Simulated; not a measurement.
# RbBa3: the cost of one run

Computed with an electronic-structure code (DFT PBE, scalar-relativistic, plane waves, PAW, unless a step's input says otherwise).

## Step 1: The system as given

It takes space group Fm-3m (No. 225, cubic). The conventional cell has a = 10.362 Å, b = 10.362 Å, c = 10.362 Å, α = 90.00°, β = 90.00°, γ = 90.00°. Around Rb (site symmetry m-3m) lie 8 Ba at 4.49 Å. Around Ba (site symmetry -43m) lie 4 Rb at 4.49 Å and 4 Ba at 4.49 Å. Ba (site symmetry m-3m) is surrounded by 8 Ba at 4.49 Å.

Coordinates:

```cif
data_structure
_symmetry_space_group_name_H-M 'P 1'
_symmetry_Int_Tables_number 1
_cell_length_a 7.3273
_cell_length_b 7.3273
_cell_length_c 7.3273
_cell_angle_alpha 60.000
_cell_angle_beta 60.000
_cell_angle_gamma 60.000
_cell_volume 278.17
loop_
_atom_site_label
_atom_site_type_symbol
_atom_site_fract_x
_atom_site_fract_y
_atom_site_fract_z
_atom_site_occupancy
Rb1 Rb 0.00000 0.00000 0.00000 1
Ba1 Ba 0.25000 0.25000 0.25000 1
Ba2 Ba 0.75000 0.75000 0.75000 1
Ba3 Ba 0.50000 0.50000 0.50000 1
```

The structure comes from the Materials Project (structure only).

## Step 2: A change within a subgroup

The change: strain xx, yy, zz, yz, xz, xy = -0.2, -3.3, -4.9, -4.0, +0.0, +0.0 %; atoms moved by 0.15 Å root mean square, at most 0.25 Å.

Input file input.yaml:

```yaml
crystal:
  lattice:
    - [0.0, 4.804536843, 4.721068436]
    - [5.1690310973, -0.2072462, 4.928314636]
    - [5.1690310973, 5.011783043, -0.2072462]
  atoms:
    - { symbol: Rb, position: [-0.0015704385, 0.0144321327, -0.0144321327] }
    - { symbol: Ba, position: [0.2403358222, 0.2513889191, 0.2439737201] }
    - { symbol: Ba, position: [0.7356984613, 0.7560262799, 0.7486110809] }
    - { symbol: Ba, position: [0.525536155, 0.4781526683, 0.5218473317] }
basis:
  ecutwfc: 420
kpoints:
  mp_grid: { grid: [8, 8, 8] }
hamiltonian:
  xc: pbe
scf:
  occupations: { method: gaussian, width: 0.1 }
output:
  forces: true
  stress: true
  eigenvalues: true
  write_density: true
  write_potential: true
  elf: true
  volumetric_format: npy
```

Command:

```
> dft run input.yaml --threads 1 --pin off --max-ram 1331MiB --backend cpu --events-out ev --progress --plain --runs-dir out
```

Q: Estimate wall time and peak memory on 1 thread of an x86-64 CPU, shared host.

About 3 min, with a peak of 0.95 GiB.
